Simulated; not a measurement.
# ZnSnN2: the cell at several levels of theory, part 2 of 2

The system is an ordered 4-atom cell of ZnSnN2 on the rocksalt lattice (P4/mmm), a generated structure that needn't be the ground state.

Plane waves. Earlier steps stand in the parts before.

## (3) Relaxation with r2SCAN

It starts from the cell of step 2.

The input, input.yaml:

```yaml
crystal:
  lattice:
    - [3.2428433388, 0.0, 0.0]
    - [0.0, 3.2428433388, 0.0]
    - [0.0, 0.0, 4.3872418998]
  atoms:
    - { symbol: Zn, position: [0.0, 0.0, 0.0] }
    - { symbol: "N", position: [0.0, 0.0, 0.5] }
    - { symbol: Sn, position: [0.5, 0.5, 0.5] }
    - { symbol: "N", position: [0.5, 0.5, 0.0] }
kpoints:
  mp_grid: { grid: [8, 8, 6] }
hamiltonian:
  xc: r2scan
scf:
  occupations: { method: fermi_dirac, width: 0.02 }
relax:
  f_tol: 0.005
  cell: {}
```

The log of the run:

```text
Warning: RAYON_NUM_THREADS=2 ignored (pool sized by the plan → 2); use --threads N
Engine: dft, aarch64-unknown-linux-gnu
Pseudopotentials: kind: paw
Pseudopotential: Zn, paw, valence charge 12, recommended cutoff 500 eV (meta_gga), Zn.paw
Pseudopotential: N, paw, valence charge 5, recommended cutoff 500 eV (meta_gga), N.paw
Pseudopotential: Sn, paw, valence charge 14, recommended cutoff 500 eV (meta_gga), Sn.paw
Functional definition: r2SCAN
  parameter k0 = 0.174
  parameter k1 = 0.065
  parameter a1 = 4.9479
  exchange = r2scan_x(k0 = k0, k1 = k1, a1 = a1)
  correlation = r2scan_c
Crystal: 4 atoms, lattice volume = 46.136 Å³
Basis set: ecut = 500 eV, 1179 PW (Γ), exchange–correlation on 96×96×128 points (64 copies of the dense FFT grid, shifted against one another)
Bands: 22, of which v1, the nominal top of the filled ones, is band 18 counted from 1 (17 counted from 0)
Symmetry: 16 space group operations
Space group: P4/mmm (ITA 123), of the structure as read, at distance tolerance 3.6e-5 Å
k-points: 60 of 384
Non-local potential: Zn, projectors of the file, l = 0: 2, l = 1: 2, l = 2: 3, l = 3: 1
Non-local potential: N, projectors of the file, l = 0: 2, l = 1: 2, l = 2: 1
Non-local potential: Sn, projectors of the file, l = 0: 2, l = 1: 2, l = 2: 2, l = 3: 2
PAW form: soft (Blöchl's): semilocal exchange-correlation on the pseudo side does not see the compensation charge
PAW frozen core: Zn, regenerated for the run's functional (the file was generated under x = pbe(κ = 0.804, μ = 0.2195149727645171), c = pbe(β = 0.06672455060314922))
PAW frozen core: N, regenerated for the run's functional (the file was generated under x = pbe(κ = 0.804, μ = 0.2195149727645171), c = pbe(β = 0.06672455060314922))
PAW frozen core: Sn, regenerated for the run's functional (the file was generated under x = pbe(κ = 0.804, μ = 0.2195149727645171), c = pbe(β = 0.06672455060314922))
PAW one-centre angular grid: Zn, 590 points (default); XC on 261 of its mesh's 2673 points in the sphere
PAW one-centre angular grid: N, 302 points (default); XC on 160 Gauss nodes
PAW one-centre angular grid: Sn, 590 points (default); XC on 249 of its mesh's 2787 points in the sphere
Initial density: superposition of atomic densities (neutral atoms: chi_scale 0, normalization atom), corrected by the library's trained network
Initial wavefunctions: pseudopotential atomic-orbital guess
Functional: x = r2scan, c = r2scan; τ floored in thin density (d = 2e-4 eV/Å³)
SCF iter   1: F=—  HF=-10132.836249 eV  |F-HF|=—  |Δ(HF+E_count)|=         —  Δρ=1.80e-2  dr2=9.51e-2  dr2_τ=1.27e-1  ethr=1.77e-3  ⟨swp⟩=6.0  Hψ=6361  notcnv=0
preconditioner: auto → none  [insulator: Δε(μ)=0.054 eV  Ē_g=16.509 eV  σ=0.020 eV  W_gap=0.54  n_scr=14 (ndim 8)  ℏωp=32.8 eV  f_vac=0.000  D(μ)=0.86/eV (n_scr^D=2)  ε∞_Penn≈4.9]
SCF iter   2: F=—  HF=-10132.889222 eV  |F-HF|=—  |Δ(HF+E_count)|=   5.30e-2  Δρ=7.75e-3  dr2=2.53e-2  dr2_τ=1.84e-3  ethr=2.64e-4  ⟨swp⟩=2.5  Hψ=2800  notcnv=0
SCF iter   3: F=—  HF=-10132.883423 eV  |F-HF|=—  |Δ(HF+E_count)|=   5.80e-3  Δρ=5.52e-3  dr2=1.19e-2  dr2_τ=8.44e-4  ethr=7.03e-5  ⟨swp⟩=2.5  Hψ=2238  notcnv=0
SCF iter   4: F=—  HF=-10132.882860 eV  |F-HF|=—  |Δ(HF+E_count)|=   5.63e-4  Δρ=3.77e-3  dr2=5.14e-3  dr2_τ=5.43e-4  ethr=3.30e-5  ⟨swp⟩=2.0  Hψ=2085  notcnv=0
SCF iter   5: F=—  HF=-10132.881800 eV  |F-HF|=—  |Δ(HF+E_count)|=   1.06e-3  Δρ=6.29e-4  dr2=1.87e-4  dr2_τ=4.49e-6  ethr=1.43e-5  ⟨swp⟩=2.0  Hψ=2118  notcnv=0
SCF iter   6: F=—  HF=-10132.881799 eV  |F-HF|=—  |Δ(HF+E_count)|=   1.07e-6  Δρ=4.82e-4  dr2=1.27e-4  dr2_τ=1.15e-5  ethr=5.19e-7  ⟨swp⟩=2.1  Hψ=2081  notcnv=0
SCF iter   7: F=—  HF=-10132.881771 eV  |F-HF|=—  |Δ(HF+E_count)|=   2.79e-5  Δρ=1.41e-4  dr2=7.88e-6  dr2_τ=7.98e-8  ethr=3.53e-7  ⟨swp⟩=2.1  Hψ=1735  notcnv=0
SCF iter   8: F=—  HF=-10132.881770 eV  |F-HF|=—  |Δ(HF+E_count)|=   9.94e-7  Δρ=1.52e-5  dr2=7.12e-8  dr2_τ=9.26e-9  ethr=2.78e-10  ⟨swp⟩=4.0  Hψ=6492  notcnv=0
SCF iter   9: F=-10132.881770 eV  HF=-10132.881770 eV  |F-HF|=6.30e-9  |Δ(HF+E_count)|=   2.18e-9  Δρ=4.33e-6  dr2=1.01e-8  dr2_τ=3.20e-10  ethr=1.98e-10  ⟨swp⟩=2.8  Hψ=4841  notcnv=0
SCF 1 converged in 9 iterations: F = -10132.881770 eV  dr2 = 1.01e-8
relax step   1: F+E_penalty+E_count = -10132.88176978 eV  Δ(F+E_penalty+E_count) = +0.000e0 eV  max|allowed force component| = 1.430e-29 eV/Å  Δτ_max = 0.0000 Å  P = -6.955 GPa  Ω = 46.136 Å³  (9 SCF iters, dr2 threshold 1.00e-7 eV, accepted)
Crystal: 4 atoms, lattice volume = 44.378 Å³
Basis set: ecut = 500 eV, 1131 PW (Γ), exchange–correlation on 96×96×128 points (64 copies of the dense FFT grid, shifted against one another)
Initial density: handed on by an earlier stage of this run
Initial wavefunctions: those handed on with the density
iter 1 solved again at ethr=4.74e-5 eV; its pass at ethr=3.10e-3 eV (dr2=1.71e-2 eV) is discarded
SCF iter   1: F=—  HF=-10132.891718 eV  |F-HF|=—  |Δ(HF+E_count)|=         —  Δρ=5.85e-3  dr2=1.68e-2  dr2_τ=1.94e-2  ethr=4.74e-5  ⟨swp⟩=1.6  Hψ=7510  notcnv=0
preconditioner: auto → none  [insulator: Δε(μ)=0.067 eV  Ē_g=16.718 eV  σ=0.020 eV  W_gap=0.63  n_scr=14 (ndim 8)  ℏωp=33.4 eV  f_vac=0.000  D(μ)=0.75/eV (n_scr^D=2)  ε∞_Penn≈5.0]
SCF iter   2: F=—  HF=-10132.922955 eV  |F-HF|=—  |Δ(HF+E_count)|=   3.12e-2  Δρ=2.38e-3  dr2=2.16e-3  dr2_τ=5.55e-4  ethr=4.68e-5  ⟨swp⟩=3.0  Hψ=2536  notcnv=0
SCF iter   3: F=—  HF=-10132.923072 eV  |F-HF|=—  |Δ(HF+E_count)|=   1.17e-4  Δρ=1.63e-3  dr2=1.53e-3  dr2_τ=1.51e-4  ethr=6.01e-6  ⟨swp⟩=2.1  Hψ=2290  notcnv=0
SCF iter   4: F=—  HF=-10132.922851 eV  |F-HF|=—  |Δ(HF+E_count)|=   2.20e-4  Δρ=5.44e-4  dr2=9.70e-5  dr2_τ=1.03e-5  ethr=4.26e-6  ⟨swp⟩=2.0  Hψ=1596  notcnv=0
SCF iter   5: F=—  HF=-10132.922871 eV  |F-HF|=—  |Δ(HF+E_count)|=   1.91e-5  Δρ=2.36e-4  dr2=1.32e-5  dr2_τ=6.52e-7  ethr=2.69e-7  ⟨swp⟩=2.0  Hψ=1962  notcnv=0
SCF iter   6: F=—  HF=-10132.922870 eV  |F-HF|=—  |Δ(HF+E_count)|=   8.12e-7  Δρ=5.75e-5  dr2=8.60e-7  dr2_τ=9.77e-8  ethr=3.67e-8  ⟨swp⟩=2.0  Hψ=1921  notcnv=0
SCF iter   7: F=-10132.922870 eV  HF=-10132.922870 eV  |F-HF|=3.88e-8  |Δ(HF+E_count)|=   1.16e-7  Δρ=1.85e-5  dr2=1.33e-7  dr2_τ=1.01e-8  ethr=1.11e-9  ⟨swp⟩=5.0  Hψ=5040  notcnv=0
SCF 2 converged in 7 iterations: F = -10132.922870 eV  dr2 = 1.33e-7
relax step   2: F+E_penalty+E_count = -10132.92286977 eV  Δ(F+E_penalty+E_count) = -4.110e-2 eV  max|allowed force component| = 1.908e-28 eV/Å  Δτ_max = 0.0000 Å  P = -0.164 GPa  Ω = 44.378 Å³  energy of the carried Pulay correction = +7.125e-4 eV  (7 SCF iters, dr2 threshold 4.00e-7 eV, accepted)
Crystal: 4 atoms, lattice volume = 44.347 Å³
iter 1 solved again at ethr=1.52e-7 eV; its pass at ethr=3.10e-3 eV (dr2=5.47e-5 eV) is discarded
SCF iter   1: F=—  HF=-10132.923283 eV  |F-HF|=—  |Δ(HF+E_count)|=         —  Δρ=3.53e-4  dr2=6.21e-5  dr2_τ=4.71e-5  ethr=1.52e-7  ⟨swp⟩=2.1  Hψ=7133  notcnv=0
automatic band count: iteration 1 solves 21 bands in place of 22: the levels show a gap, and the empty bands left out lie too high to hold charge; the band table lists the bands solved (type scf.n_extra_bands for more)
preconditioner: auto → Kerker (q_TF=auto, 2.635 Å⁻¹)  [metal: Δε(μ)=0.046 eV  Ē_g=15.933 eV  σ=0.020 eV  W_gap=0.45  n_scr=14 (ndim 8)  ℏωp=33.5 eV  f_vac=0.000  D(μ)=0.78/eV (n_scr^D=2)]
SCF iter   2: F=—  HF=-10132.923321 eV  |F-HF|=—  |Δ(HF+E_count)|=   3.86e-5  Δρ=1.20e-4  dr2=6.53e-6  dr2_τ=1.08e-6  ethr=1.52e-7  ⟨swp⟩=7.0  Hψ=5223  notcnv=0
automatic band count: iteration 2 solves 22 bands in place of 21: the levels no longer show a gap clear of their residuals, so the SCF keeps every band
SCF iter   3: F=—  HF=-10132.923321 eV  |F-HF|=—  |Δ(HF+E_count)|=   4.61e-7  Δρ=4.73e-5  dr2=6.81e-7  dr2_τ=5.22e-8  ethr=1.81e-8  ⟨swp⟩=1.7  Hψ=1919  notcnv=0
SCF iter   4: F=-10132.923321 eV  HF=-10132.923321 eV  |F-HF|=1.35e-7  |Δ(HF+E_count)|=   1.08e-7  Δρ=2.10e-5  dr2=1.39e-7  dr2_τ=8.02e-9  ethr=1.11e-9  ⟨swp⟩=4.7  Hψ=4718  notcnv=0
SCF 3 converged in 4 iterations: F = -10132.923321 eV  dr2 = 1.39e-7
relax step   3: F+E_penalty+E_count = -10132.92332082 eV  Δ(F+E_penalty+E_count) = -4.510e-4 eV  max|allowed force component| = 7.889e-31 eV/Å  Δτ_max = 0.0000 Å  P = -0.003 GPa  Ω = 44.347 Å³  energy of the carried Pulay correction = +7.263e-4 eV  (4 SCF iters, dr2 threshold 4.00e-7 eV, accepted)
Crystal: 4 atoms, lattice volume = 44.359 Å³
iter 1 solved again at ethr=2.73e-7 eV; its pass at ethr=3.10e-3 eV (dr2=9.83e-5 eV) is discarded
SCF iter   1: F=—  HF=-10132.923500 eV  |F-HF|=—  |Δ(HF+E_count)|=         —  Δρ=5.02e-4  dr2=1.10e-4  dr2_τ=1.33e-4  ethr=2.73e-7  ⟨swp⟩=2.2  Hψ=7348  notcnv=0
preconditioner: auto → Kerker (q_TF=auto, 2.635 Å⁻¹)  [metal: Δε(μ)=0.037 eV  Ē_g=16.727 eV  σ=0.020 eV  W_gap=0.37  n_scr=14 (ndim 8)  ℏωp=33.5 eV  f_vac=0.000  D(μ)=0.81/eV (n_scr^D=2)]
SCF iter   2: F=—  HF=-10132.923627 eV  |F-HF|=—  |Δ(HF+E_count)|=   1.26e-4  Δρ=1.55e-4  dr2=6.59e-6  dr2_τ=2.69e-6  ethr=2.73e-7  ⟨swp⟩=2.0  Hψ=2104  notcnv=0
SCF iter   3: F=—  HF=-10132.923627 eV  |F-HF|=—  |Δ(HF+E_count)|=   3.87e-7  Δρ=7.43e-5  dr2=1.60e-6  dr2_τ=5.55e-8  ethr=1.11e-9  ⟨swp⟩=5.2  Hψ=5351  notcnv=0
SCF iter   4: F=-10132.923627 eV  HF=-10132.923627 eV  |F-HF|=5.37e-8  |Δ(HF+E_count)|=   3.46e-7  Δρ=2.02e-5  dr2=1.32e-7  dr2_τ=2.12e-8  ethr=1.11e-9  ⟨swp⟩=5.0  Hψ=4895  notcnv=0
SCF 4 converged in 4 iterations: F = -10132.923627 eV  dr2 = 1.32e-7
relax step   4: F+E_penalty+E_count = -10132.92362722 eV  Δ(F+E_penalty+E_count) = -3.064e-4 eV  max|allowed force component| = 1.675e-28 eV/Å  Δτ_max = 0.0000 Å  P = +0.026 GPa  Ω = 44.359 Å³  energy of the carried Pulay correction = +7.241e-4 eV  (4 SCF iters, dr2 threshold 4.00e-7 eV, accepted)
Initial wavefunctions: pseudopotential atomic-orbital guess (no wavefunctions were taken with the density)
iter 1 solved again at ethr=1.37e-7 eV; its pass at ethr=3.10e-3 eV (dr2=4.92e-5 eV) is discarded
SCF iter   1: F=—  HF=-10132.922962 eV  |F-HF|=—  |Δ(HF+E_count)|=         —  Δρ=7.27e-5  dr2=3.83e-7  dr2_τ=6.38e-7  ethr=1.37e-7  ⟨swp⟩=3.1  Hψ=9669  notcnv=0
preconditioner: auto → Kerker (q_TF=auto, 2.635 Å⁻¹)  [metal: Δε(μ)=0.042 eV  Ē_g=16.735 eV  σ=0.020 eV  W_gap=0.40  n_scr=14 (ndim 8)  ℏωp=33.5 eV  f_vac=0.000  D(μ)=0.81/eV (n_scr^D=2)]
SCF iter   2: F=—  HF=-10132.922964 eV  |F-HF|=—  |Δ(HF+E_count)|=   1.76e-6  Δρ=5.61e-5  dr2=5.05e-7  dr2_τ=5.86e-8  ethr=1.06e-9  ⟨swp⟩=2.2  Hψ=2319  notcnv=0
SCF iter   3: F=—  HF=-10132.922964 eV  |F-HF|=—  |Δ(HF+E_count)|=   1.13e-7  Δρ=2.08e-5  dr2=6.72e-8  dr2_τ=1.25e-8  ethr=1.06e-9  ⟨swp⟩=2.0  Hψ=1730  notcnv=0
SCF iter   4: F=—  HF=-10132.922964 eV  |F-HF|=—  |Δ(HF+E_count)|=   6.56e-9  Δρ=3.23e-6  dr2=4.86e-9  dr2_τ=2.57e-10  ethr=1.87e-10  ⟨swp⟩=2.0  Hψ=2021  notcnv=0
SCF iter   5: F=—  HF=-10132.922964 eV  |F-HF|=—  |Δ(HF+E_count)|=   4.75e-9  Δρ=1.91e-6  dr2=1.61e-9  dr2_τ=1.81e-10  ethr=1.35e-11  ⟨swp⟩=2.0  Hψ=2084  notcnv=0
SCF iter   6: F=—  HF=-10132.922964 eV  |F-HF|=—  |Δ(HF+E_count)|=  9.46e-11  Δρ=6.60e-7  dr2=1.56e-10  dr2_τ=1.94e-11  ethr=4.46e-12  ⟨swp⟩=2.1  Hψ=2049  notcnv=0
SCF iter   7: F=-10132.922964 eV  HF=-10132.922964 eV  |F-HF|=1.64e-11  |Δ(HF+E_count)|=  6.37e-11  Δρ=2.03e-7  dr2=2.75e-11  dr2_τ=1.37e-12  ethr=1.00e-12  ⟨swp⟩=5.0  Hψ=4958  notcnv=0
SCF 5 converged in 7 iterations: F = -10132.922964 eV  dr2 = 2.75e-11
relax step   5: F+E_penalty+E_count = -10132.92296376 eV  Δ(F+E_penalty+E_count) = +6.635e-4 eV  max|allowed force component| = 2.056e-28 eV/Å  Δτ_max = 0.0000 Å  P = +0.019 GPa  Ω = 44.359 Å³  stress off target by 3.87e-2 GPa  SCF on the basis re-selected at this cell (its energy is not comparable with the rows above)  (7 SCF iters)
basis re-selected at this cell: Δ(F+E_penalty+E_count) = +6.635e-4 eV, ΔP = -0.007 GPa vs the last step (what re-selecting the basis moved, of the pressure what is left beyond the Pulay correction that the steps carried, after the strain that the cell walked since its last selection, with what the two solves' SCF thresholds leave and, on support functions, any second-order correction that the steps lacked; it is no measure of the basis error at this ecutwfc). This SCF's stress stands 3.87e-2 GPa from its target on what of the cell is left free (relax.cell.stress_tol is 5.00e-2 GPa) and its largest allowed force component is 2.06e-28 eV/Å (relax.f_tol is 5.00e-3 eV/Å): within both
SCF converged after 7 iterations
Free energy (F): -10132.922964 eV
Harris-Foulkes:  -10132.922964 eV  (|F-HF|=1.64e-11)
Internal energy: -10132.921859 eV  (E = F + TS)
E sigma→0 (E₀):  -10132.922411 eV
Entropy (-TS):   -0.001105 eV (-0.276 meV/atom)
Fermi energy:    13.486424 eV
--- Per-component energies (eV) ---
  E_band       = 87.714687
  E_kinetic    = 580.574785
  E_local      = -2296.537821  (includes V_loc(G=0)·N_el)
  E_nonlocal   = 682.456600
  E_hartree    = 1129.631975
  E_xc         = -615.929358
  E_vxc        = -324.147322  (∫ρ·V_xc dr)
  E_paw        = -6278.975091  (= ΣΔE_a)
  E_vpaw       = -832.411422  (= ΣTr[D̂ρ^β])
  E_aug_tail   = -0.000011  (compensation charges beyond the density's cutoff)
  E_vtau       = 18.515866  (kinetic-family band-sum trace: ∫τ·v_τ [+ j·A + Jᵃ·Aᵃ] dr)
  E_ewald      = -3334.636509
  E_core_change = 0.493572  (= ΣΔE_core)
  E_smearing   = -0.001105  (= −TS)
  E_closure    = 0.000000  (closes the sum)
  Σ components = -10132.922964   (vs F -10132.922964, Δ=0.00e0)
--- Forces (eV/Å), atoms counted from 1 ---
  atom   1  Zn     0.00000000     0.00000000     0.00000000
  atom   2  N     -0.00000000     0.00000000     0.00000000
  atom   3  Sn    -0.00000000    -0.00000000     0.00000000
  atom   4  N      0.00000000    -0.00000000     0.00000000
  max |Σ_I F_I| component: 2.94e-28 eV/Å
--- Stress (GPa, compression-positive) ---
        0.008823       0.000000      -0.000000
        0.000000       0.008823       0.000000
       -0.000000       0.000000       0.038726
  P = ⅓ Tr σ = 0.0188 GPa (0.188 kbar)
--- Relaxed structure (4 steps of the walk, 4 accepted, 1 SCFs on fresh bases) ---
  F+E_penalty+E_count = -10132.92296376 eV   max|allowed force component| = 2.056e-28 eV/Å   (the final SCF, on the basis selected at the relaxed cell)
  cell:  # Å, volume = 44.3590 Å³
    - [3.2065607357770842, 8.706734187688632e-34, 0.0]
    - [8.706734187688632e-34, 3.2065607357770842, 0.0]
    - [0.0, 0.0, 4.314227115251497]
  atoms:
    - { symbol: Zn, position: [-1.178088560265184e-35, -1.2578360935754425e-36, 0.0] }
    - { symbol: N, position: [-4.9805959440134235e-36, 1.7761950600921235e-37, 0.5000000000000001] }
    - { symbol: Sn, position: [0.5, 0.5, 0.5000000000000001] }
    - { symbol: N, position: [0.5, 0.5, 0.0] }
```

Run time: 17 s. Hardware: 2 threads of an Arm CPU, shared host; peak memory 0.47 GiB.

The path of the relaxation:

| step | energy change (meV/atom) | largest force (eV/Å) | pressure (GPa) | volume (Å³/atom) |
| --- | --- | --- | --- | --- |
| 1 | 0.0 | 0.0000 | -6.96 | 11.534 |
| 2 | -10.3 | 0.0000 | -0.16 | 11.094 |
| 3 | -10.4 | 0.0000 | 0.00 | 11.087 |
| 4 | -10.5 | 0.0000 | 0.03 | 11.090 |
| 5 | -10.3 | 0.0000 | 0.02 | 11.090 |

Step 5 solves the same cell on a plane-wave basis chosen anew, so the energy can jump there without a move.

The table lists every geometry solved, with passes on a fresh basis, whose energies don't compare exactly with the rows above.

|  | before | after | change |
| --- | --- | --- | --- |
| a (Å) | 3.243 | 3.207 | -1.12 % |
| c (Å) | 4.387 | 4.314 | -1.66 % |
| volume (Å³/atom) | 11.534 | 11.090 | -3.85 % |
| shortest distance (Å) | 2.194 | 2.157 | -1.66 % |
| space group | P4/mmm | P4/mmm | same |

## (4) The cells side by side

What follows sums up all 2 parts.

```
 level  a (Å)  c (Å)  volume (Å³/atom)  space group  SCF geometries
   PBE  3.243  4.387            11.534       P4/mmm              14
r2SCAN  3.207  4.314            11.090       P4/mmm               5
```

In words: From the start to the first minimum the volume moved by +36.4 %. The volume runs from r2SCAN (least) to PBE (most), a spread of 4.0 %, or 1.3 % in length if all axes shared it alike.
